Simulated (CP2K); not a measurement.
# C2H5BO (SMILES CB1CO1): PM6

Aim: the vertical ionisation energy of C2H5BO at PM6, from 2 runs. 

The results are computed with CP2K 2026.2.

4 further runs of the same task are left out: 4 set aside as unsound or not needed.

**1. The molecule**

C2H5BO: 9 atoms, total charge 0, spin state singlet. As SMILES, `CB1CO1`. The shape is that of a GFN2-xTB optimisation.

Bond lengths: C1–B2 1.561 Å, B2–C3 1.516 Å, B2–O4 1.320 Å, C3–O4 1.469 Å, C1–H5 1.087 Å, C1–H6 1.086 Å, C1–H7 1.088 Å, C3–H8 1.083 Å, C3–H9 1.083 Å. Some angles: C1–B2–C3 155.2°, C1–B2–O4 142.9°, C3–B2–O4 61.9°, B2–C3–O4 52.5°, B2–O4–C3 65.6°, B2–C1–H5 111.7°, B2–C1–H6 112.6°, B2–C1–H7 109.4°, B2–C3–H8 123.1°, B2–C3–H9 123.1°.

**2. The energy at PM6**

The input, calc.inp:

```
&FORCE_EVAL
  METHOD QUICKSTEP
  &DFT
    CHARGE 0
    MULTIPLICITY 1
    &QS
      METHOD PM6
      EPS_DEFAULT 1.0E-10
      &SE
        &COULOMB
          CUTOFF [angstrom] 50
          RC_RANGE [angstrom] 0
        &END
        &EXCHANGE
          CUTOFF [angstrom] 50
          RC_RANGE [angstrom] 0
        &END
      &END
    &END
    &POISSON
      PERIODIC NONE
      POISSON_SOLVER ANALYTIC
    &END
    ! SCF settings
    &SCF
      SCF_GUESS ATOMIC
      EPS_SCF 1.0E-06
      MAX_SCF 50
      &OT ON
        MINIMIZER DIIS
        PRECONDITIONER FULL_ALL
      &END
      &OUTER_SCF
        EPS_SCF 1.0E-06
        MAX_SCF 5
      &END
    &END
    ! extra output
    &PRINT
      &MOMENTS
        PERIODIC F
        REFERENCE COM
        MAX_MOMENT 1
      &END
      &MO_CUBES
        NLUMO 3
        NHOMO -1
        WRITE_CUBE F
      &END
      &HIRSHFELD OFF
      &END
    &END
  &END
  ! atoms, cell and kinds
  &SUBSYS
    &CELL
      ABC [angstrom] 18.5 19.3 19.6
      PERIODIC NONE
    &END
    &COORD
      C     -0.431970     1.030420    -0.904990
      B      0.069870    -0.203010    -0.090760
      C      0.392060    -0.980260     1.169920
      O      0.593400    -1.407860    -0.220520
      H     -0.852500     0.736150    -1.863330
      H     -1.174210     1.611740    -0.365720
      H      0.406580     1.692300    -1.112900
      H     -0.332690    -1.598830     1.684660
      H      1.329450    -0.880670     1.703620
    &END
    &TOPOLOGY
      &CENTER_COORDINATES
      &END
    &END
  &END
&END

&GLOBAL
  PROJECT_NAME calc
  RUN_TYPE ENERGY
  PRINT_LEVEL MEDIUM
&END
```

Started as:

```bash
OMP_NUM_THREADS=1 cp2k.psmp calc.inp > calc.out
```

Standard output:

```text
CP2K| version string:                                       CP2K version 2026.2
[...]
 GLOBAL| Method name                                                        CP2K
[...]
 GLOBAL| Run type                                                         ENERGY
[...]
                             - Atoms:                                          9
[...]
                             - Spherical basis functions:                     21
[...]
 Number of electrons:                                                         22
[...]
     1 OT DIIS     0.15E+00    0.0     0.48143194       -19.6227883333 -1.96E+01
[...]
    12 OT DIIS     0.15E+00    0.0     0.00000023       -24.2253338615 -7.07E-11
  *** SCF run converged in    12 steps ***
  Core-core repulsion energy [eV]:                           1261.42767930277864
  Core Hamiltonian energy [eV]:                             -1073.01021245364473
  Two-electron integral energy [eV]:                        -1695.24465121499725
  Electronic energy [eV]:                                   -1920.63253806114335
  Total energy [eV]:                                         -659.20485875836482
  Atomic reference energy [eV]:                               657.88684723186145
  Heat of formation [kcal/mol]:                               -30.39407025804095
[...]
 SE_DIPOLE| Moment [Debye]          0.60741564      -1.64068028      -0.19230013
 SE_DIPOLE| Derivative [a.u.]       0.00000000       0.00000000       0.00000000
 *** WARNING in qs_scf_post_se.F:140 :: Printing of MO cube files not ***
 *** implemented for Semi-Empirical method.                           ***
 ENERGY| Total FORCE_EVAL ( QS ) energy [hartree]            -24.225333861494750
[...]
```

Wall time 1.2 s (1 thread of Arm Neoverse N1, shared host); peak memory 0.14 GiB.

**3. The doublet cation at the same level**

The input, calc.inp:

```
&GLOBAL
  PROJECT_NAME calc
  RUN_TYPE ENERGY
  PRINT_LEVEL MEDIUM
&END GLOBAL

&FORCE_EVAL
  METHOD QUICKSTEP
  &DFT
    CHARGE 1
    MULTIPLICITY 2
    UKS T
    &QS
      METHOD PM6
      EPS_DEFAULT 1.0E-10
      &SE
        &COULOMB
          CUTOFF [angstrom] 50
          RC_RANGE [angstrom] 0
        &END COULOMB
        &EXCHANGE
          CUTOFF [angstrom] 50
          RC_RANGE [angstrom] 0
        &END EXCHANGE
      &END SE
    &END QS
    &POISSON
      PERIODIC NONE
      POISSON_SOLVER ANALYTIC
    &END POISSON
    &SCF
      SCF_GUESS ATOMIC
      EPS_SCF 1.0E-06
      MAX_SCF 30
      &OT
        MINIMIZER DIIS
        PRECONDITIONER FULL_SINGLE_INVERSE
      &END OT
      &OUTER_SCF
        EPS_SCF 1.0E-06
        MAX_SCF 10
      &END OUTER_SCF
    &END SCF
    &PRINT
      &MOMENTS
        PERIODIC F
        REFERENCE COM
        MAX_MOMENT 1
      &END MOMENTS
      &MO_CUBES
        NLUMO 3
        NHOMO -1
        WRITE_CUBE F
      &END MO_CUBES
      &HIRSHFELD OFF
      &END HIRSHFELD
    &END PRINT
  &END DFT
  &SUBSYS
    &CELL
      ABC 18.5 19.3 19.6
      PERIODIC NONE
    &END CELL
    &COORD
      C     -0.431970     1.030420    -0.904990
      B      0.069870    -0.203010    -0.090760
      C      0.392060    -0.980260     1.169920
      O      0.593400    -1.407860    -0.220520
      H     -0.852500     0.736150    -1.863330
      H     -1.174210     1.611740    -0.365720
      H      0.406580     1.692300    -1.112900
      H     -0.332690    -1.598830     1.684660
      H      1.329450    -0.880670     1.703620
    &END COORD
    &TOPOLOGY
      &CENTER_COORDINATES
      &END CENTER_COORDINATES
    &END TOPOLOGY
  &END SUBSYS
&END FORCE_EVAL
```

Started as:

```bash
OMP_NUM_THREADS=1 cp2k.psmp -i calc.inp > calc.out 2>&1
```

Standard output:

```text
CP2K| version string:                                       CP2K version 2026.2
[...]
 GLOBAL| Method name                                                        CP2K
[...]
 GLOBAL| Run type                                                         ENERGY
[...]
                             - Atoms:                                          9
[...]
                             - Spherical basis functions:                     21
[...]
 Number of electrons:                                                         11
[...]
     1 OT DIIS     0.80E-01    0.0     0.17678216       -19.3891617907 -1.94E+01
[...]
    30 OT DIIS     0.80E-01    0.0     0.00000099       -23.8558433959 -3.17E-10
  *** SCF run converged in    30 steps ***
  Core-core repulsion energy [eV]:                           1261.42767930277864
  Core Hamiltonian energy [eV]:                             -1043.47580955009425
  Two-electron integral energy [eV]:                        -1734.20476324299148
  Electronic energy [eV]:                                   -1910.57819117158988
  Total energy [eV]:                                         -649.15051186881146
  Atomic reference energy [eV]:                               657.88684723186145
  Heat of formation [kcal/mol]:                               201.46469547713559
[...]
 SE_DIPOLE| Moment [Debye]          0.36278120      -0.90540032      -2.16382319
 SE_DIPOLE| Derivative [a.u.]       0.00000000       0.00000000       0.00000000
 *** WARNING in qs_scf_post_se.F:140 :: Printing of MO cube files not ***
 *** implemented for Semi-Empirical method.                           ***
 ENERGY| Total FORCE_EVAL ( QS ) energy [hartree]            -23.855843395939804
[...]
```

Run time: 1.9 s. Hardware: 1 thread of Arm Neoverse N1, shared host; peak memory 0.14 GiB.

**4. Results**

Level: PM6.

| quantity | value |
| --- | --- |
| singlet C2H5BO: total energy | -24.22533 Eh |
| singlet C2H5BO: dipole moment | 1.76 D |
| singlet C2H5BO: heat of formation | -30.4 kcal/mol |
| doublet cation: total energy | -23.85584 Eh |
| doublet cation: heat of formation | 201.5 kcal/mol |
| vertical ionisation energy (to the doublet cation) | 10.054 eV |

In words: Removing an electron at fixed nuclei costs 10.05 eV (970 kJ/mol).
